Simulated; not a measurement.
# Ti3ZnCu3: a trial structure relaxed, part 3 of 3

The task: take a trial cell of Ti3ZnCu3 to zero force and stress.

DFT PBE, scalar-relativistic, plane waves, PAW. Earlier steps stand in the parts before.

## 4. Full relaxation

The end of the coarse run is made exact in the group found at a tolerance of 0.06 Å and reduced to its primitive cell.

Input file input.yaml:

```yaml
crystal:
  lattice:
    - [4.9234408566, 0.0, 0.0]
    - [0.0, 4.9234408566, 0.0]
    - [0.0, 0.0, 4.9234408566]
  atoms:
    - { symbol: Ti, position: [0.0, 0.5, 0.5] }
    - { symbol: Ti, position: [0.5, 0.0, 0.5] }
    - { symbol: Ti, position: [0.5, 0.5, 0.0] }
    - { symbol: Zn, position: [0.0, 0.0, 0.0] }
    - { symbol: Cu, position: [0.5, 0.0, 0.0] }
    - { symbol: Cu, position: [0.0, 0.5, 0.0] }
    - { symbol: Cu, position: [0.0, 0.0, 0.5] }
basis:
  ecutwfc: 420
kpoints:
  mp_grid: { grid: [8, 8, 8] }
hamiltonian:
  xc: pbe
scf:
  occupations: { method: gaussian, width: 0.1 }
output:
  forces: true
  stress: true
  eigenvalues: true
relax:
  adjacent_minimum: "off"
  f_tol: 0.01
  max_steps: 80
  cell: { stress_tol: 0.05 }
```

The run is started by

```bash
$ dft run input.yaml --threads 1 --pin off --max-ram 2048MiB --backend cpu --events-out ev --progress --plain --runs-dir out
```

What it wrote:

```text
Warning: RAYON_NUM_THREADS=1 ignored (pool sized by the plan → 1); use --threads N
Engine: dft, aarch64-unknown-linux-gnu
Pseudopotentials: kind: paw
Pseudopotential: Ti, paw, valence charge 12, recommended cutoff 420 eV (normal), Ti.paw
Pseudopotential: Zn, paw, valence charge 12, recommended cutoff 420 eV (normal), Zn.paw
Pseudopotential: Cu, paw, valence charge 19, recommended cutoff 420 eV (normal), Cu.paw
Functional definition: PBE
  parameter kappa = 0.804
  parameter beta = 0.06672455060314922
  exchange = pbe_x(kappa = kappa, mu = beta*pi^2/3)
  correlation = pbe_c(beta = beta)
Crystal: 7 atoms, lattice volume = 119.346 Å³
Basis set: ecut = 420 eV, 2325 PW (Γ), exchange–correlation on 72×72×72 points (8 copies of the dense FFT grid, shifted against one another)
Bands: 63, of which v1, the nominal top of the filled ones, is band 53 counted from 1 (52 counted from 0)
Symmetry: 48 space group operations
Space group: Pm-3m (ITA 221), of the structure as read, at distance tolerance 4.9e-5 Å
k-points: 35 of 512
Non-local potential: Ti, projectors of the file, l = 0: 3, l = 1: 2, l = 2: 3, l = 3: 1
Non-local potential: Zn, projectors of the file, l = 0: 2, l = 1: 2, l = 2: 3, l = 3: 1
Non-local potential: Cu, projectors of the file, l = 0: 3, l = 1: 2, l = 2: 3, l = 3: 1
PAW form: soft (Blöchl's): semilocal exchange-correlation on the pseudo side does not see the compensation charge
PAW one-centre angular grid: Ti, 590 points (default); XC on 64 Gauss nodes
PAW one-centre angular grid: Zn, 590 points (default); XC on 64 Gauss nodes
PAW one-centre angular grid: Cu, 590 points (default); XC on 64 Gauss nodes
Initial density: superposition of atomic densities (neutral atoms: chi_scale 0, normalization atom), corrected by the library's trained network
Initial wavefunctions: pseudopotential atomic-orbital guess
Functional: x = pbe(κ = 0.804, μ = 0.2195149727645171), c = pbe(β = 0.06672455060314922)
SCF iter   1: F=—  HF=-30689.724085 eV  |F-HF|=—  |Δ(HF+E_count)|=         —  Δρ=9.80e-3  dr2=1.96e-1  ethr=1.77e-3  ⟨swp⟩=5.5  Hψ=7277  notcnv=0
preconditioner: auto → Kerker (q_TF=auto, 2.671 Å⁻¹)  [metal: Δε(μ)=0.008 eV  Ē_g=5.128 eV  σ=0.100 eV  W_gap=0.04  n_scr=32 (ndim 8)  ℏωp=25.7 eV  f_vac=0.000  D(μ)=8.98/eV (n_scr^D=92)]
SCF iter   2: F=—  HF=-30689.699412 eV  |F-HF|=—  |Δ(HF+E_count)|=   2.47e-2  Δρ=4.93e-3  dr2=5.98e-2  ethr=1.87e-4  ⟨swp⟩=2.0  Hψ=2784  notcnv=0  defer=87
SCF iter   3: F=—  HF=-30689.691848 eV  |F-HF|=—  |Δ(HF+E_count)|=   7.56e-3  Δρ=2.67e-3  dr2=1.10e-2  ethr=5.69e-5  ⟨swp⟩=2.0  Hψ=3121  notcnv=0  defer=87
SCF iter   4: F=—  HF=-30689.688522 eV  |F-HF|=—  |Δ(HF+E_count)|=   3.33e-3  Δρ=8.76e-4  dr2=1.75e-3  ethr=1.04e-5  ⟨swp⟩=2.0  Hψ=3070  notcnv=0  defer=87
SCF iter   5: F=—  HF=-30689.688060 eV  |F-HF|=—  |Δ(HF+E_count)|=   4.63e-4  Δρ=2.53e-4  dr2=1.53e-4  ethr=1.67e-6  ⟨swp⟩=2.0  Hψ=3589  notcnv=0  defer=83
SCF iter   6: F=—  HF=-30689.688017 eV  |F-HF|=—  |Δ(HF+E_count)|=   4.23e-5  Δρ=7.43e-5  dr2=4.84e-6  ethr=1.46e-7  ⟨swp⟩=2.0  Hψ=3450  notcnv=0  defer=83
SCF iter   7: F=—  HF=-30689.687909 eV  |F-HF|=—  |Δ(HF+E_count)|=   1.09e-4  Δρ=5.01e-5  dr2=2.61e-6  ethr=4.61e-9  ⟨swp⟩=2.0  Hψ=3361  notcnv=0  defer=83
SCF iter   8: F=—  HF=-30689.687909 eV  |F-HF|=—  |Δ(HF+E_count)|=   8.87e-8  Δρ=4.86e-5  dr2=1.67e-6  ethr=2.48e-9  ⟨swp⟩=2.0  Hψ=3862  notcnv=0  defer=83
SCF iter   9: F=—  HF=-30689.687908 eV  |F-HF|=—  |Δ(HF+E_count)|=   4.38e-7  Δρ=1.52e-5  dr2=1.88e-7  ethr=1.59e-9  ⟨swp⟩=2.0  Hψ=2918  notcnv=0  defer=83
SCF iter  10: F=-30689.687908 eV  HF=-30689.687908 eV  |F-HF|=2.29e-8  |Δ(HF+E_count)|=   3.79e-8  Δρ=4.88e-6  dr2=2.49e-8  ethr=9.52e-11  ⟨swp⟩=8.2  Hψ=8238  notcnv=0
SCF 1 converged in 10 iterations: F = -30689.687908 eV  dr2 = 2.49e-8
relax step   1: F+E_penalty+E_count = -30689.68790822 eV  Δ(F+E_penalty+E_count) = +0.000e0 eV  max|allowed force component| = 6.773e-29 eV/Å  Δτ_max = 0.0000 Å  P = +0.402 GPa  Ω = 119.346 Å³  (10 SCF iters, dr2 threshold 1.00e-7 eV, accepted)
Crystal: 7 atoms, lattice volume = 119.730 Å³
Initial density: handed on by an earlier stage of this run
Initial wavefunctions: those handed on with the density
iter 1 solved again at ethr=2.07e-6 eV; its pass at ethr=3.10e-3 eV (dr2=2.17e-3 eV) is discarded
SCF iter   1: F=—  HF=-30689.688766 eV  |F-HF|=—  |Δ(HF+E_count)|=         —  Δρ=1.36e-3  dr2=2.05e-3  ethr=2.07e-6  ⟨swp⟩=1.0  Hψ=6576  notcnv=0
preconditioner: auto → Kerker (q_TF=auto, 2.669 Å⁻¹)  [metal: Δε(μ)=0.010 eV  Ē_g=4.949 eV  σ=0.100 eV  W_gap=0.06  n_scr=32 (ndim 8)  ℏωp=25.6 eV  f_vac=0.000  D(μ)=9.11/eV (n_scr^D=92)]
SCF iter   2: F=—  HF=-30689.688543 eV  |F-HF|=—  |Δ(HF+E_count)|=   2.23e-4  Δρ=2.27e-4  dr2=1.28e-4  ethr=1.96e-6  ⟨swp⟩=2.0  Hψ=2679  notcnv=0
SCF iter   3: F=—  HF=-30689.688399 eV  |F-HF|=—  |Δ(HF+E_count)|=   1.44e-4  Δρ=2.07e-4  dr2=8.09e-5  ethr=1.22e-7  ⟨swp⟩=2.0  Hψ=2964  notcnv=0
SCF iter   4: F=—  HF=-30689.688389 eV  |F-HF|=—  |Δ(HF+E_count)|=   1.03e-5  Δρ=5.90e-5  dr2=3.44e-6  ethr=7.70e-8  ⟨swp⟩=2.0  Hψ=2747  notcnv=0
SCF iter   5: F=—  HF=-30689.688391 eV  |F-HF|=—  |Δ(HF+E_count)|=   1.55e-6  Δρ=2.17e-5  dr2=6.02e-7  ethr=3.28e-9  ⟨swp⟩=2.0  Hψ=4032  notcnv=0
SCF iter   6: F=-30689.688390 eV  HF=-30689.688390 eV  |F-HF|=3.50e-7  |Δ(HF+E_count)|=   2.28e-7  Δρ=1.68e-5  dr2=1.96e-7  ethr=3.85e-10  ⟨swp⟩=5.4  Hψ=8077  notcnv=0
SCF 2 converged in 6 iterations: F = -30689.688390 eV  dr2 = 1.96e-7
relax step   2: F+E_penalty+E_count = -30689.68838995 eV  Δ(F+E_penalty+E_count) = -4.817e-4 eV  max|allowed force component| = 1.441e-29 eV/Å  Δτ_max = 0.0000 Å  P = +0.099 GPa  Ω = 119.730 Å³  energy of the carried Pulay correction = -1.192e-4 eV  (6 SCF iters, dr2 threshold 4.04e-7 eV, accepted)
Crystal: 7 atoms, lattice volume = 119.857 Å³
iter 1 solved again at ethr=2.28e-7 eV; its pass at ethr=3.10e-3 eV (dr2=2.39e-4 eV) is discarded
SCF iter   1: F=—  HF=-30689.688527 eV  |F-HF|=—  |Δ(HF+E_count)|=         —  Δρ=4.53e-4  dr2=2.28e-4  ethr=2.28e-7  ⟨swp⟩=1.0  Hψ=6465  notcnv=0
preconditioner: auto → Kerker (q_TF=auto, 2.669 Å⁻¹)  [metal: Δε(μ)=0.010 eV  Ē_g=4.936 eV  σ=0.100 eV  W_gap=0.05  n_scr=32 (ndim 8)  ℏωp=25.6 eV  f_vac=0.000  D(μ)=9.09/eV (n_scr^D=92)]
SCF iter   2: F=—  HF=-30689.688517 eV  |F-HF|=—  |Δ(HF+E_count)|=   1.08e-5  Δρ=7.64e-5  dr2=1.53e-5  ethr=2.17e-7  ⟨swp⟩=2.0  Hψ=2684  notcnv=0
SCF iter   3: F=—  HF=-30689.688392 eV  |F-HF|=—  |Δ(HF+E_count)|=   1.25e-4  Δρ=7.08e-5  dr2=9.51e-6  ethr=1.46e-8  ⟨swp⟩=2.0  Hψ=2963  notcnv=0
SCF iter   4: F=—  HF=-30689.688390 eV  |F-HF|=—  |Δ(HF+E_count)|=   1.29e-6  Δρ=1.93e-5  dr2=4.50e-7  ethr=9.06e-9  ⟨swp⟩=2.0  Hψ=2737  notcnv=0
SCF iter   5: F=—  HF=-30689.688391 eV  |F-HF|=—  |Δ(HF+E_count)|=   1.50e-7  Δρ=7.56e-6  dr2=5.27e-8  ethr=4.28e-10  ⟨swp⟩=2.0  Hψ=3210  notcnv=0
SCF iter   6: F=—  HF=-30689.688391 eV  |F-HF|=—  |Δ(HF+E_count)|=   2.30e-8  Δρ=4.66e-6  dr2=2.76e-8  ethr=2.34e-11  ⟨swp⟩=4.6  Hψ=7667  notcnv=0
SCF iter   7: F=-30689.688391 eV  HF=-30689.688391 eV  |F-HF|=2.77e-9  |Δ(HF+E_count)|=   9.56e-9  Δρ=1.30e-6  dr2=5.52e-9  ethr=2.34e-11  ⟨swp⟩=4.0  Hψ=6338  notcnv=0
SCF 3 converged in 7 iterations: F = -30689.688391 eV  dr2 = 5.52e-9
relax step   3: F+E_penalty+E_count = -30689.68839055 eV  Δ(F+E_penalty+E_count) = -6.000e-7 eV  max|allowed force component| = 3.090e-29 eV/Å  Δτ_max = 0.0000 Å  P = +0.001 GPa  Ω = 119.857 Å³  energy of the carried Pulay correction = -1.583e-4 eV  (7 SCF iters, dr2 threshold 2.46e-8 eV, accepted)
Initial wavefunctions: pseudopotential atomic-orbital guess (no wavefunctions were taken with the density)
iter 1 solved again at ethr=5.40e-8 eV; its pass at ethr=3.10e-3 eV (dr2=5.68e-5 eV) is discarded
SCF iter   1: F=—  HF=-30689.688643 eV  |F-HF|=—  |Δ(HF+E_count)|=         —  Δρ=5.78e-6  dr2=1.22e-8  ethr=5.40e-8  ⟨swp⟩=3.0  Hψ=13147  notcnv=0
preconditioner: auto → Kerker (q_TF=auto, 2.669 Å⁻¹)  [metal: Δε(μ)=0.010 eV  Ē_g=4.932 eV  σ=0.100 eV  W_gap=0.05  n_scr=32 (ndim 8)  ℏωp=25.6 eV  f_vac=0.000  D(μ)=9.08/eV (n_scr^D=92)]
SCF iter   2: F=—  HF=-30689.688531 eV  |F-HF|=—  |Δ(HF+E_count)|=   1.12e-4  Δρ=6.32e-6  dr2=3.40e-8  ethr=1.16e-11  ⟨swp⟩=3.0  Hψ=4869  notcnv=0
SCF iter   3: F=—  HF=-30689.688531 eV  |F-HF|=—  |Δ(HF+E_count)|=  2.55e-11  Δρ=2.09e-6  dr2=5.79e-9  ethr=1.16e-11  ⟨swp⟩=2.0  Hψ=3101  notcnv=0
SCF iter   4: F=—  HF=-30689.688531 eV  |F-HF|=—  |Δ(HF+E_count)|=   1.92e-9  Δρ=1.14e-6  dr2=1.50e-9  ethr=5.52e-12  ⟨swp⟩=2.1  Hψ=3151  notcnv=0
SCF iter   5: F=—  HF=-30689.688531 eV  |F-HF|=—  |Δ(HF+E_count)|=  1.35e-10  Δρ=4.38e-7  dr2=3.58e-10  ethr=1.43e-12  ⟨swp⟩=2.0  Hψ=3168  notcnv=0
SCF iter   6: F=—  HF=-30689.688531 eV  |F-HF|=—  |Δ(HF+E_count)|=  5.46e-11  Δρ=2.76e-7  dr2=9.98e-11  ethr=1.00e-12  ⟨swp⟩=2.6  Hψ=3012  notcnv=0
SCF iter   7: F=-30689.688531 eV  HF=-30689.688531 eV  |F-HF|=3.64e-12  |Δ(HF+E_count)|=  2.91e-11  Δρ=5.59e-8  dr2=1.17e-11  ethr=1.00e-12  ⟨swp⟩=4.0  Hψ=6864  notcnv=0
SCF 4 converged in 7 iterations: F = -30689.688531 eV  dr2 = 1.17e-11
relax step   4: F+E_penalty+E_count = -30689.68853086 eV  Δ(F+E_penalty+E_count) = -1.403e-4 eV  max|allowed force component| = 1.444e-29 eV/Å  Δτ_max = 0.0000 Å  P = +0.000 GPa  Ω = 119.857 Å³  stress off target by 1.37e-4 GPa  SCF on the basis re-selected at this cell (its energy is not comparable with the rows above)  (7 SCF iters)
basis re-selected at this cell: Δ(F+E_penalty+E_count) = -1.403e-4 eV, ΔP = -0.001 GPa vs the last step (what re-selecting the basis moved, of the pressure what is left beyond the Pulay correction that the steps carried, after the strain that the cell walked since its last selection, with what the two solves' SCF thresholds leave and, on support functions, any second-order correction that the steps lacked; it is no measure of the basis error at this ecutwfc). This SCF's stress stands 1.37e-4 GPa from its target on what of the cell is left free (relax.cell.stress_tol is 5.00e-2 GPa) and its largest allowed force component is 1.44e-29 eV/Å (relax.f_tol is 1.00e-2 eV/Å): within both
SCF converged after 7 iterations
Free energy (F): -30689.688531 eV
Harris-Foulkes:  -30689.688531 eV  (|F-HF|=3.64e-12)
Internal energy: -30689.643122 eV  (E = F + TS)
E sigma→0 (E₀):  -30689.665826 eV
Entropy (-TS):   -0.045409 eV (-6.487 meV/atom)
Fermi energy:    11.848163 eV
--- Per-component energies (eV) ---
  E_band       = -1876.694130
  E_kinetic    = 1841.956875
  E_local      = -20127.036786  (includes V_loc(G=0)·N_el)
  E_nonlocal   = 1789.607880
  E_hartree    = 8807.277288
  E_xc         = -696.455242
  E_vxc        = -761.970521  (∫ρ·V_xc dr)
  E_paw        = -9942.074783  (= ΣΔE_a)
  E_vpaw       = -2233.806949  (= ΣTr[D̂ρ^β])
  E_aug_tail   = 0.000934  (compensation charges beyond the density's cutoff)
  E_ewald      = -12362.919287
  E_smearing   = -0.045409  (= −TS)
  E_closure    = 0.000000  (closes the sum)
  Σ components = -30689.688531   (vs F -30689.688531, Δ=0.00e0)
--- Forces (eV/Å), atoms counted from 1 ---
  atom   1  Ti    -0.00000000    -0.00000000    -0.00000000
  atom   2  Ti     0.00000000     0.00000000     0.00000000
  atom   3  Ti    -0.00000000    -0.00000000    -0.00000000
  atom   4  Zn     0.00000000    -0.00000000     0.00000000
  atom   5  Cu    -0.00000000    -0.00000000    -0.00000000
  atom   6  Cu     0.00000000    -0.00000000     0.00000000
  atom   7  Cu     0.00000000     0.00000000    -0.00000000
  max |Σ_I F_I| component: 1.67e-29 eV/Å
--- Stress (GPa, compression-positive) ---
        0.000137      -0.000000      -0.000000
       -0.000000       0.000137      -0.000000
       -0.000000      -0.000000       0.000137
  P = ⅓ Tr σ = 0.0001 GPa (0.001 kbar)
--- Band table (eV; the first three rows and the last of 35) ---
  k-point 0: bands = ["-101.5417", "-101.5416", "-101.5416", "-58.9911", "-58.9911", "-58.9911", "-58.9910", "-58.9910", "-58.9910", "-58.7171", "-58.7171", "-58.7171", "-45.4604", "-45.4487", "-45.4487", "-21.8100", "-21.8100", "-21.8100", "-21.6591", "-21.6591", "-21.6591", "-21.6577", "-21.6577", "-21.6577", "3.9689", "4.5728", "4.5728", "4.8013", "4.8013", "4.8013", "7.4974", "7.6042", "7.6042", "7.7415", "7.7415", "7.7415", "7.7817", "7.8921", "7.8921", "8.1571", "8.1571", "8.1571", "8.7405", "8.7405", "8.7405", "10.0727", "10.0727", "10.1298", "10.5658", "10.5658", "10.5658", "12.0861", "12.0861", "12.0861", "13.2600", "13.2600", "13.2600", "13.6003", "13.6003", "13.7482", "13.7482", "13.7482", "14.1882"]
  k-point 1: bands = ["-101.5417", "-101.5416", "-101.5416", "-58.9911", "-58.9911", "-58.9911", "-58.9910", "-58.9910", "-58.9910", "-58.7171", "-58.7171", "-58.7171", "-45.4599", "-45.4490", "-45.4486", "-21.8094", "-21.8094", "-21.8089", "-21.6615", "-21.6595", "-21.6595", "-21.6588", "-21.6580", "-21.6580", "4.0644", "4.5754", "4.5920", "4.8025", "4.8088", "4.8088", "7.5021", "7.5926", "7.6361", "7.7544", "7.7603", "7.7603", "7.7973", "7.9097", "7.9343", "8.1443", "8.1567", "8.1567", "8.6878", "8.6878", "8.7408", "9.3875", "10.1017", "10.1551", "10.6179", "10.6179", "11.0513", "12.0918", "12.0986", "12.0986", "13.2323", "13.2323", "13.2404", "13.4979", "13.5509", "13.6834", "13.6834", "13.7476", "13.9351"]
  k-point 2: bands = ["-101.5416", "-101.5416", "-101.5416", "-58.9912", "-58.9911", "-58.9911", "-58.9910", "-58.9910", "-58.9910", "-58.7171", "-58.7171", "-58.7171", "-45.4587", "-45.4501", "-45.4483", "-21.8078", "-21.8078", "-21.8060", "-21.6672", "-21.6613", "-21.6608", "-21.6608", "-21.6584", "-21.6584", "4.3155", "4.5816", "4.6662", "4.8054", "4.8274", "4.8274", "7.3098", "7.6117", "7.6722", "7.7902", "7.8126", "7.8126", "7.8178", "8.0118", "8.1091", "8.1116", "8.1403", "8.1403", "8.5838", "8.5838", "8.6162", "8.7415", "10.2056", "10.2292", "10.7177", "10.7177", "11.4022", "12.1064", "12.1469", "12.1469", "13.0378", "13.0539", "13.0539", "13.1924", "13.2260", "13.6994", "13.7311", "13.7311", "13.7461"]
  k-point 34: bands = ["-101.5416", "-101.5416", "-101.5416", "-58.9918", "-58.9918", "-58.9918", "-58.9905", "-58.9905", "-58.9905", "-58.7181", "-58.7167", "-58.7167", "-45.4513", "-45.4513", "-45.4513", "-21.8601", "-21.7725", "-21.7725", "-21.7031", "-21.7031", "-21.7031", "-21.6376", "-21.6376", "-21.6376", "4.8056", "4.8056", "4.8646", "4.8646", "4.8646", "6.6860", "7.3935", "7.3935", "7.3935", "7.7660", "8.1425", "8.1425", "8.1425", "8.3138", "8.3138", "8.3955", "8.3955", "8.3955", "8.6032", "8.6032", "8.6032", "9.5035", "9.5035", "9.5035", "9.6471", "9.6471", "9.6471", "11.3956", "11.3956", "11.3956", "12.1827", "12.2814", "12.2814", "12.2814", "12.8755", "12.8755", "13.4354", "13.4493", "13.4493"]
--- Relaxed structure (3 steps of the walk, 3 accepted, 1 SCFs on fresh bases) ---
  F+E_penalty+E_count = -30689.68853086 eV   max|allowed force component| = 1.444e-29 eV/Å   (the final SCF, on the basis selected at the relaxed cell)
  cell:  # Å, volume = 119.8570 Å³
    - [4.930463549551296, 3.6913657267422018e-34, 6.419766481290786e-35]
    - [3.6913657267422018e-34, 4.930463549551296, 2.0061770254033706e-36]
    - [6.419766481290786e-35, 2.0061770254033706e-36, 4.930463549551296]
  atoms:
    - { symbol: Ti, position: [-5.496941541011114e-47, 0.5, 0.5] }
    - { symbol: Ti, position: [0.5, 1.7370590184529346e-47, 0.5] }
    - { symbol: Ti, position: [0.5, 0.5, 1.7789921910373654e-47] }
    - { symbol: Zn, position: [1.9138635108098304e-47, 4.404797900397728e-47, 5.33658207163571e-47] }
    - { symbol: Cu, position: [0.5, -9.317257779381394e-48, -1.7785912763308516e-47] }
    - { symbol: Cu, position: [-1.5133193788542012e-46, 0.5, -1.7788543766070013e-47] }
    - { symbol: Cu, position: [-1.9728745431074533e-46, 4.404803942323988e-47, 0.5] }
```

It took 84 s on 1 thread of Arm Neoverse V1, shared host; peak memory 0.54 GiB.

Step by step:

| step | energy from step 1 (eV/cell) | largest force component (eV/Å) | pressure (GPa) | volume (Å³) |
| --- | --- | --- | --- | --- |
| 1 | 0.0000 | 0.0000 | 0.40 | 119.35 |
| 2 | -0.0005 | 0.0000 | 0.10 | 119.73 |
| 3 | -0.0005 | 0.0000 | 0.00 | 119.86 |
| 4 | -0.0006 | 0.0000 | 0.00 | 119.86 |

Step 1 is the start. Step 4 repeats the geometry before it on a plane-wave basis chosen anew for that cell, so its energy need not be comparable with the rows above.

|  | before | after | change |
| --- | --- | --- | --- |
| a (Å) | 4.923 | 4.930 | +0.1 % |
| b (Å) | 4.923 | 4.930 | +0.1 % |
| c (Å) | 4.923 | 4.930 | +0.1 % |
| volume (Å³/atom) | 17.05 | 17.12 | +0.4 % |
| shortest distance (Å) | 2.462 | 2.465 | +0.1 % |
| space group (0.01 Å) | Pm-3m | Pm-3m | same |

Forces and stress were held to the start's 48 operations: a distortion of lower symmetry was not tested.

## 5. What came out

What follows sums up all 3 parts. Changes of volume or cell count from the first structure of part 1.

| quantity | value |
| --- | --- |
| symmetry at the end (tolerance 0.05 Å) | space group Pm-3m (No. 221) |
| conventional cell | a = 4.930 Å, b = 4.930 Å, c = 4.930 Å, α = 90.00°, β = 90.00°, γ = 90.00° |
| volume | 17.12 Å³/atom |
| energy over the elements | +0.56 eV/atom |
| gap on the mesh | none (metal) |

The space group Pm-3m (No. 221) is kept, and the volume per atom grows by 21.7 % from the first guess. The formation energy is positive, so the separate elements lie lower. No finished test with a distortion of lower symmetry is shown, so the end may be a saddle point.
